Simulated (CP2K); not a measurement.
**r2SCAN/cc-pVDZ run of C3H10Si (trimethylsilane)**

Aim: the energy change on altering one bond length of C3H10Si (trimethylsilane) at r2SCAN/cc-pVDZ, from 2 runs. 

Program for the calculation: CP2K 2026.2.

2 further runs of the same task are left out: 2 that didn't finish.

### 1 The molecule

C3H10Si has 14 atoms, charge 0, and is taken as a singlet. SMILES: `C[SiH](C)C`. The coordinates come from a PBE0-D4/def2-TZVP relaxation.

Bond lengths: C1–Si2 1.874 Å, Si2–C3 1.874 Å, Si2–C4 1.874 Å, C1–H5 1.093 Å, C1–H6 1.093 Å, C1–H7 1.094 Å, Si2–H8 1.494 Å, C3–H9 1.094 Å, C3–H10 1.093 Å, C3–H11 1.093 Å, C4–H12 1.093 Å, C4–H13 1.094 Å, C4–H14 1.093 Å. Some angles: C1–Si2–C3 110.3°, C1–Si2–C4 110.3°, C3–Si2–C4 110.3°, C1–Si2–H8 108.6°, C3–Si2–H8 108.6°, C4–Si2–H8 108.6°, Si2–C1–H5 111.2°, Si2–C1–H6 111.1°, Si2–C1–H7 110.9°, Si2–C3–H9 110.9°.

### 2 The energy at r2SCAN/cc-pVDZ

File gas.inp:

```
&GLOBAL
 PROJECT_NAME gas
 RUN_TYPE ENERGY
 PRINT_LEVEL MEDIUM
&END GLOBAL
&FORCE_EVAL
 METHOD Quickstep
 &DFT
  BASIS_SET_FILE_NAME ./cc_pvdz.basis
  POTENTIAL_FILE_NAME POTENTIAL
  ! Quickstep
  &QS
   METHOD GAPW
   EPS_DEFAULT 1.0E-10
  &END QS
  &MGRID
   CUTOFF 280
   REL_CUTOFF 50
   NGRIDS 4
  &END MGRID
  ! no periodic images
  &POISSON
   PERIODIC NONE
   POISSON_SOLVER MULTIPOLE
  &END POISSON
  ! self-consistent field
  &SCF
   SCF_GUESS ATOMIC
   EPS_SCF 1.0E-06
   MAX_SCF 40
   &OT
    MINIMIZER CG
    PRECONDITIONER FULL_SINGLE_INVERSE
    LINESEARCH 3PNT
   &END OT
   &OUTER_SCF
    EPS_SCF 1.0E-06
    MAX_SCF 10
   &END OUTER_SCF
  &END SCF
  ! functional
  &XC
   &XC_FUNCTIONAL
    &MGGA_X_R2SCAN
    &END MGGA_X_R2SCAN
    &MGGA_C_R2SCAN
    &END MGGA_C_R2SCAN
   &END XC_FUNCTIONAL
  &END XC
  &PRINT
   &MOMENTS
    PERIODIC F
    REFERENCE COM
    MAX_MOMENT 1
   &END MOMENTS
   &MO_CUBES
    NLUMO 5
    NHOMO -1
    WRITE_CUBE F
   &END MO_CUBES
   &LOWDIN ON
   &END LOWDIN
   &HIRSHFELD OFF
   &END HIRSHFELD
   &MO_MOLDEN ON
    NDIGITS 8
    NLUMO 5
   &END MO_MOLDEN
  &END PRINT
 &END DFT
 &SUBSYS
  ! box in angstrom
  &CELL
   ABC 10.9 11.5 10.7
   PERIODIC NONE
  &END CELL
  &COORD
   C     -0.956800     1.082600    -1.038400
   Si    -0.338800    -0.014600     0.348900
   C      1.239400     0.684100     1.077800
   C     -0.051300    -1.756700    -0.277600
   H     -1.888100     0.697200    -1.460900
   H     -1.145900     2.098700    -0.683100
   H     -0.221600     1.141300    -1.845900
   H     -1.379500    -0.059300     1.420400
   H      2.029000     0.733500     0.322800
   H      1.601800     0.063500     1.901200
   H      1.081800     1.694100     1.464300
   H     -0.968800    -2.184000    -0.689800
   H      0.706900    -1.767300    -1.065700
   H      0.291900    -2.413100     0.526000
  &END COORD
  &TOPOLOGY
   &CENTER_COORDINATES
   &END CENTER_COORDINATES
  &END TOPOLOGY
  &KIND C
   BASIS_SET cc-pVDZ
   POTENTIAL ALL
   LEBEDEV_GRID 194
   RADIAL_GRID 100
  &END KIND
  &KIND Si
   BASIS_SET cc-pVDZ
   POTENTIAL ALL
   LEBEDEV_GRID 194
   RADIAL_GRID 100
  &END KIND
  &KIND H
   BASIS_SET cc-pVDZ
   POTENTIAL ALL
   LEBEDEV_GRID 194
   RADIAL_GRID 100
  &END KIND
 &END SUBSYS
&END FORCE_EVAL
```

On the command line:

```
$ OMP_NUM_THREADS=1 cp2k.psmp gas.inp > gas.out
```

Log:

```text
CP2K| version string:                                       CP2K version 2026.2
[...]
 GLOBAL| Method name                                                        CP2K
[...]
 GLOBAL| Run type                                                         ENERGY
[...]
 DFT| Spin restricted Kohn-Sham (RKS) calculation                            RKS
 DFT| Multiplicity                                                             1
[...]
 DFT| Charge                                                                   0
[...]
 FUNCTIONAL| MGGA_X_R2SCAN:
[...]
 FUNCTIONAL| MGGA_C_R2SCAN:
[...]
 QS| Method:                                                                GAPW
[...]
 QS| Density cutoff [a.u.]:                                                140.0
[...]
 QS| Relative density cutoff [a.u.]:                                        25.0
[...]
                             - Atoms:                                         14
[...]
                             - Spherical basis functions:                    110
[...]
 Number of electrons:                                                         42
[...]
     1 OT CG       0.64E-01    1.7     0.61974895      -390.4342688311 -3.90E+02
[...]
    34 OT CG       0.37E-02    1.8     0.00000080      -409.7463580009 -6.76E-12
  *** SCF run converged in    34 steps ***
[...]
  Overlap energy of the core charge distribution:               0.00000733063900
  Self energy of the core charge distribution:               -227.10338669057509
  Core Hamiltonian energy:                                   -178.81697021275781
  Hartree energy:                                              72.74404058533123
  Exchange-correlation energy:                                -12.94022073842446
[...]
                     Mulliken Population Analysis
 #  Atom  Element  Kind  Atomic population                           Net charge
       1     C        1          6.241997                             -0.241997
       2     Si       2         13.633131                              0.366869
       3     C        1          6.241691                             -0.241691
       4     C        1          6.241658                             -0.241658
       5     H        3          0.948371                              0.051629
       6     H        3          0.948337                              0.051663
       7     H        3          0.953468                              0.046532
       8     H        3          1.090516                             -0.090516
       9     H        3          0.953677                              0.046323
      10     H        3          0.948356                              0.051644
      11     H        3          0.948364                              0.051636
      12     H        3          0.948352                              0.051648
[...]
  Dipole moment [Debye]
    X=  0.4540273E+00 Y=  0.1918624E-01 Z= -0.4666325E+00  Total=      0.6513485
[...]
 HOMO - LUMO gap [eV] :    9.042069
 ENERGY| Total FORCE_EVAL ( QS ) energy [hartree]           -409.746358000854343
[...]
```

It took 7.3 min on 1 thread of Arm Neoverse V2, shared host; peak memory 0.76 GiB.

### 3 The distorted shape, same level

File qs.inp:

```
&global
  project_name qs
  run_type ENERGY
  print_level MEDIUM
&end global

&force_eval
  method QS
  &dft
    basis_set_file_name ./cc_pvdz.basis
    potential_file_name POTENTIAL
    charge 0
    multiplicity 1
    &qs
      method GAPW
      eps_default 1.0E-10
    &end qs
    ! plane-wave cutoff in Ry
    &mgrid
      cutoff 280
      rel_cutoff 50
      ngrids 4
    &end mgrid
    &poisson
      periodic NONE
      poisson_solver MULTIPOLE
    &end poisson
    &scf
      scf_guess ATOMIC
      eps_scf 1.0E-07
      max_scf 150
      added_mos 5
      &diagonalization
        algorithm STANDARD
      &end diagonalization
      &mixing
        method BROYDEN_MIXING
        alpha 0.4
        nbuffer 4
      &end mixing
    &end scf
    &xc
      &xc_functional
        &mgga_x_r2scan
        &end mgga_x_r2scan
        &mgga_c_r2scan
        &end mgga_c_r2scan
      &end xc_functional
    &end xc
    &print
      &moments
        periodic F
        reference COM
        max_moment 1
      &end moments
      &mo ON
        energies T
        occupation_numbers T
        ndigits 6
        &each
          qs_scf 0
        &end each
        add_last NUMERIC
      &end mo
      &lowdin ON
      &end lowdin
      &hirshfeld OFF
      &end hirshfeld
    &end print
  &end dft
  ! atoms, cell and kinds
  &subsys
    &cell
      abc [angstrom] 11 11.7 11
      periodic NONE
    &end cell
    &coord
      C     -1.049487     1.247157    -1.246466
      Si    -0.338800    -0.014600     0.348900
      C      1.239400     0.684100     1.077800
      C     -0.051300    -1.756700    -0.277600
      H     -1.980787     0.861757    -1.668966
      H     -1.238587     2.263257    -0.891166
      H     -0.314287     1.305857    -2.053966
      H     -1.379500    -0.059300     1.420400
      H      2.029000     0.733500     0.322800
      H      1.601800     0.063500     1.901200
      H      1.081800     1.694100     1.464300
      H     -0.968800    -2.184000    -0.689800
      H      0.706900    -1.767300    -1.065700
      H      0.291900    -2.413100     0.526000
    &end coord
    &topology
      &center_coordinates
      &end center_coordinates
    &end topology
    &kind C
      basis_set cc-pVDZ
      potential ALL
      lebedev_grid 194
      radial_grid 100
    &end kind
    &kind Si
      basis_set cc-pVDZ
      potential ALL
      lebedev_grid 194
      radial_grid 100
    &end kind
    &kind H
      basis_set cc-pVDZ
      potential ALL
      lebedev_grid 194
      radial_grid 100
    &end kind
  &end subsys
&end force_eval
```

On the command line:

```
$ OMP_NUM_THREADS=1 cp2k.psmp -i qs.inp -o qs.out
```

Log, cut to the lines that bear on the results:

```text
CP2K| version string:                                       CP2K version 2026.2
[...]
 GLOBAL| Method name                                                        CP2K
[...]
 GLOBAL| Run type                                                         ENERGY
[...]
 DFT| Spin restricted Kohn-Sham (RKS) calculation                            RKS
 DFT| Multiplicity                                                             1
[...]
 DFT| Charge                                                                   0
[...]
 FUNCTIONAL| MGGA_X_R2SCAN:
[...]
 FUNCTIONAL| MGGA_C_R2SCAN:
[...]
 QS| Method:                                                                GAPW
[...]
 QS| Density cutoff [a.u.]:                                                140.0
[...]
 QS| Relative density cutoff [a.u.]:                                        25.0
[...]
                             - Atoms:                                         14
[...]
                             - Spherical basis functions:                    110
[...]
 Number of electrons:                                                         42
[...]
     1 NoMix/Diag. 0.40E+00    1.8     0.97439254      -409.9274451635 -4.10E+02
[...]
    29 Broy./Diag. 0.40E+00    2.0     0.00000010      -409.7310883080  1.51E-07
  *** SCF run converged in    29 steps ***
[...]
  Overlap energy of the core charge distribution:               0.00000732383598
  Self energy of the core charge distribution:               -227.10338669057509
  Core Hamiltonian energy:                                   -178.99614034024918
  Hartree energy:                                              72.92113677118297
  Exchange-correlation energy:                                -12.87407600144571
[...]
                     Mulliken Population Analysis
 #  Atom  Element  Kind  Atomic population                           Net charge
       1     C        1          6.310249                             -0.310249
       2     Si       2         13.609017                              0.390983
       3     C        1          6.240155                             -0.240155
       4     C        1          6.239981                             -0.239981
       5     H        3          0.948330                              0.051670
[...]
  Dipole moment [Debye]
    X=  0.6965195E+00 Y= -0.3355808E+00 Z= -0.5771323E-01  Total=      0.7752965
 ENERGY| Total FORCE_EVAL ( QS ) energy [hartree]           -409.731088308004075
[...]
```

It took 58 s on 1 thread of Arm Neoverse V2, shared host; peak memory 1.2 GiB.

### 4 What came out

At r2SCAN/cc-pVDZ:

| quantity | value |
| --- | --- |
| first shape: total energy | -409.74636 Eh |
| first shape: dipole moment | 0.65 D |
| first shape: HOMO energy | -7.42 eV |
| first shape: LUMO energy | 1.62 eV |
| first shape: HOMO–LUMO gap | 9.04 eV |
| distorted shape: total energy | -409.73109 Eh |
| distorted shape: dipole moment | 0.78 D |
| distorted shape: HOMO energy | -6.89 eV |
| distorted shape: LUMO energy | 1.20 eV |
| distorted shape: HOMO–LUMO gap | 8.09 eV |
| energy change with the C1–Si2 bond stretched from 1.874 to 2.155 Å | 0.416 eV |

With the C1–Si2 bond stretched from 1.874 to 2.155 Å the energy rises by 0.42 eV (9.6 kcal/mol). The first shape isn't relaxed at this level, so the change isn't measured from a minimum.
